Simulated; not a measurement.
# CH3F2Si (SMILES C[Si](F)F) at UCCSD(T)/6-311+G(d,p)

What is the vertical electron affinity of CH3F2Si at UCCSD(T)/6-311+G**? 

Program for the calculation: unnamed code.

34 further runs of the same task are left out: 34 set aside as unsound or not needed. Runs told in other sessions of the task aren't counted.

## (1) The molecule

CH3F2Si has 7 atoms, charge 0, and is taken as a doublet. As SMILES, `C[Si](F)F`. The coordinates come from a PBE0-D4/def2-TZVP relaxation.

Bond lengths: C1–Si2 1.860 Å, Si2–F3 1.598 Å, Si2–F4 1.598 Å, C1–H5 1.091 Å, C1–H6 1.091 Å, C1–H7 1.094 Å. Angles: C1–Si2–F3 108.7°, C1–Si2–F4 108.7°, F3–Si2–F4 106.1°, Si2–C1–H5 110.5°, Si2–C1–H6 110.5°, Si2–C1–H7 108.7°, H5–C1–H6 109.0°, H5–C1–H7 109.0°, H6–C1–H7 109.0°.

## (2) The energy at UCCSD(T)/6-311+G(d,p)

input.yaml reads:

```yaml
crystal:
  periodic: [false, false, false]
  atoms:
    - symbol: C
      position_ang: [-0.274200, 0.729000, -0.218000]
    - symbol: Si
      position_ang: [0.785100, -0.790400, -0.045500]
    - symbol: F
      position_ang: [1.077400, -1.037600, 1.505800]
    - symbol: F
      position_ang: [-0.050900, -2.056800, -0.546000]
    - symbol: H
      position_ang: [-0.539200, 0.893800, -1.263500]
    - symbol: H
      position_ang: [0.252700, 1.607700, 0.157300]
    - symbol: H
      position_ang: [-1.189800, 0.586300, 0.364200]
basis:
  gaussian:
    orbitals: 6-311+G_st__st_-spherical.json
total_charge: 0
magnetization:
  spin_polarized: true
  initial_magnetization: 1
correlation:
  method: ccsd_t
  frozen_orbitals: {C: 1, F: 1, H: 0, Si: 5}
accuracy: high
scf:
  omitted_lower_state_checks: [cluster_reference, increment]
```

The basis set 6-311+G** is read from a file made from the Basis Set Exchange's data (not shown).

Launch:

```
$ dft run input.yaml --threads 1 --pin off --max-ram 3480MiB --events-out events.jsonl --progress --plain --runs-dir runs
```

Log:

```text
Warning: RAYON_NUM_THREADS=1 ignored (pool sized by the plan → 1); use --threads N
Functional definition: HF
  name "HF"
  exchange = exact_x
  correlation = 0
these checks for a lower state are left out or cut short: cluster_reference, increment
2125 factors; integrals over basis functions are off by at most 5.8e-9 eV
mean field evaluation 1: about -14352.9998 eV, gradient 2.9e1 eV
mean field evaluation 2: about -14353.0046 eV, gradient 2.9e1 eV
mean field evaluation 4: about -14356.5204 eV, gradient 2.7e0 eV
mean field evaluation 8: about -14356.6093 eV, gradient 1.7e-1 eV
mean field -14356.60995456 eV, -527.5956845705 hartree, gradient 2.0e-8 eV, S^2 0.753234; 0 other end points of the search recorded, 0 dependent functions left out
8 core orbitals not correlated: weight in the atoms' cores, before any rotation towards them, 1.000 or more for the frozen orbitals, at most 0.000 for the correlated occupied ones
reference -14356.60995456 eV, -527.5956845705 hartree; 13, 12 occupied and 93, 94 virtual orbitals, 2125 factors
second order -17.55194152 eV of doubles, -0.00000000 eV of singles
cycle   1  -17.57521753 eV  change   -2.3e-2 eV  update   9.6e-2
cycle   2  -17.98914231 eV  change   -4.1e-1 eV  update   2.8e-2
cycle   3  -18.10320658 eV  change   -1.1e-1 eV  update   1.6e-2
cycle   4  -18.09546572 eV  change    7.7e-3 eV  update   4.0e-3
cycle   5  -18.09355964 eV  change    1.9e-3 eV  update   2.1e-3
cycle   6  -18.09462141 eV  change   -1.1e-3 eV  update   7.6e-4
cycle   7  -18.09450533 eV  change    1.2e-4 eV  update   3.1e-4
cycle   8  -18.09452588 eV  change   -2.1e-5 eV  update   1.0e-4
cycle   9  -18.09458141 eV  change   -5.6e-5 eV  update   4.5e-5
cycle  10  -18.09456130 eV  change    2.0e-5 eV  update   1.6e-5
cycle  11  -18.09455999 eV  change    1.3e-6 eV  update   7.1e-6
cycle  12  -18.09456607 eV  change   -6.1e-6 eV  update   3.0e-6
cycle  13  -18.09456691 eV  change   -8.5e-7 eV  update   1.0e-6
cycle  14  -18.09456798 eV  change   -1.1e-6 eV  update   3.8e-7
cycle  15  -18.09456830 eV  change   -3.3e-7 eV  update   1.4e-7
cycle  16  -18.09456825 eV  change    5.3e-8 eV  update   6.1e-8
cycle  17  -18.09456824 eV  change    6.0e-9 eV  update   3.2e-8
cycle  18  -18.09456821 eV  change    3.1e-8 eV  update   8.2e-8
cycle  19  -18.09456822 eV  change   -3.7e-9 eV  update   1.9e-8
cycle  20  -18.09456822 eV  change  -1.4e-10 eV  update   7.3e-9
cycle  21  -18.09456822 eV  change   -2.2e-9 eV  update   3.8e-9
cycle  22  -18.09456822 eV  change   -1.8e-9 eV  update   1.5e-9
perturbative correction -0.47846725 eV, -0.0175833473 hartree
Total energy: -14375.18299004 eV, -528.2782310349 hartree
Checks for a lower state left out: cluster_reference, increment
```

Run time: 3.4 min. Hardware: 1 thread of Arm Neoverse V1, shared host; peak memory 2.2 GiB.

## (3) The singlet anion, same level

Changes to input.yaml since step 2:

```diff
@@ -20,6 +20,3 @@
     orbitals: 6-311+G_st__st_-spherical.json
-total_charge: 0
-magnetization:
-  spin_polarized: true
-  initial_magnetization: 1
+total_charge: -1
 correlation:
```

The basis set 6-311+G** is read from a file made from the Basis Set Exchange's data (not shown).

Launch:

```
$ dft run input.yaml --threads 1 --pin off --max-ram 3480MiB --events-out events.jsonl --progress --plain --runs-dir runs
```

Log:

```text
Warning: RAYON_NUM_THREADS=1 ignored (pool sized by the plan → 1); use --threads N
Functional definition: HF
  name "HF"
  exchange = exact_x
  correlation = 0
these checks for a lower state are left out or cut short: cluster_reference, increment
2125 factors; integrals over basis functions are off by at most 5.8e-9 eV
mean field evaluation 1: about -14354.7507 eV, gradient 2.3e1 eV
mean field evaluation 2: about -14354.8432 eV, gradient 2.3e1 eV
mean field evaluation 4: about -14356.4490 eV, gradient 2.5e0 eV
mean field evaluation 8: about -14356.4871 eV, gradient 1.9e-1 eV
mean field evaluation 16: about -14356.4876 eV, gradient 3.1e-8 eV
mean field -14356.48763049 eV, -527.5911892436 hartree, gradient 3.1e-8 eV, S^2 0.000000; 0 other end points of the search recorded, 0 dependent functions left out
8 core orbitals not correlated: weight in the atoms' cores, before any rotation towards them, 1.000 or more for the frozen orbitals, at most 0.000 for the correlated occupied ones
reference -14356.48763049 eV, -527.5911892436 hartree; 13, 13 occupied and 93, 93 virtual orbitals, 2125 factors
second order -18.30158513 eV of doubles, -0.00000000 eV of singles
cycle   1  -18.37411751 eV  change   -7.3e-2 eV  update   1.1e-1
cycle   2  -18.83487086 eV  change   -4.6e-1 eV  update   3.2e-2
cycle   3  -18.94918640 eV  change   -1.1e-1 eV  update   2.0e-2
cycle   4  -18.93425323 eV  change    1.5e-2 eV  update   6.4e-3
cycle   5  -18.93036578 eV  change    3.9e-3 eV  update   4.6e-3
cycle   6  -18.93288660 eV  change   -2.5e-3 eV  update   1.8e-3
cycle   7  -18.93253646 eV  change    3.5e-4 eV  update   7.4e-4
cycle   8  -18.93226188 eV  change    2.7e-4 eV  update   2.3e-4
cycle   9  -18.93236851 eV  change   -1.1e-4 eV  update   1.0e-4
cycle  10  -18.93242305 eV  change   -5.5e-5 eV  update   4.3e-5
cycle  11  -18.93236744 eV  change    5.6e-5 eV  update   1.9e-5
cycle  12  -18.93238159 eV  change   -1.4e-5 eV  update   9.7e-6
cycle  13  -18.93238433 eV  change   -2.7e-6 eV  update   3.5e-6
cycle  14  -18.93238667 eV  change   -2.3e-6 eV  update   1.5e-6
cycle  15  -18.93238840 eV  change   -1.7e-6 eV  update   5.7e-7
cycle  16  -18.93238852 eV  change   -1.1e-7 eV  update   2.3e-7
cycle  17  -18.93238842 eV  change    9.4e-8 eV  update   1.2e-7
cycle  18  -18.93238839 eV  change    3.1e-8 eV  update   6.4e-8
cycle  19  -18.93238836 eV  change    3.5e-8 eV  update   4.2e-8
cycle  20  -18.93238832 eV  change    3.5e-8 eV  update   3.0e-8
cycle  21  -18.93238869 eV  change   -3.7e-7 eV  update   1.3e-7
cycle  22  -18.93238869 eV  change   -2.6e-9 eV  update   3.9e-8
cycle  23  -18.93238872 eV  change   -2.2e-8 eV  update   1.5e-8
cycle  24  -18.93238873 eV  change   -8.3e-9 eV  update   7.7e-9
cycle  25  -18.93238873 eV  change   -3.3e-9 eV  update   2.8e-9
cycle  26  -18.93238873 eV  change  -5.7e-10 eV  update  9.5e-10
perturbative correction -0.52675531 eV, -0.0193579005 hartree
Total energy: -14375.94677453 eV, -528.3062995971 hartree
Checks for a lower state left out: cluster_reference, increment
```

It took 63 s on 1 thread of Arm Neoverse V1, shared host; peak memory 0.97 GiB.

## (4) What came out

Level: UCCSD(T)/6-311+G**, 8 core orbitals frozen.

| quantity | value |
| --- | --- |
| doublet CH3F2Si: total energy | -528.27823 Eh |
| doublet CH3F2Si: correlation energy (8 core orbitals frozen) | -682.5 mEh |
| doublet CH3F2Si: (T) correction | -17.58 mEh |
| doublet CH3F2Si: ⟨S²⟩ of the reference determinant | 0.753 |
| doublet CH3F2Si: T1 diagnostic | 0.014 |
| singlet anion: total energy | -528.30630 Eh |
| singlet anion: correlation energy (8 core orbitals frozen) | -715.1 mEh |
| singlet anion: (T) correction | -19.36 mEh |
| singlet anion: T1 diagnostic | 0.016 |
| vertical electron affinity (to the singlet anion) | 0.764 eV |

What this shows: At fixed nuclei the extra electron is bound by 0.76 eV (73.7 kJ/mol). The triples (doublet CH3F2Si) make up 2.6 % of the correlation energy. The triples (singlet anion) make up 2.7 % of the correlation energy.
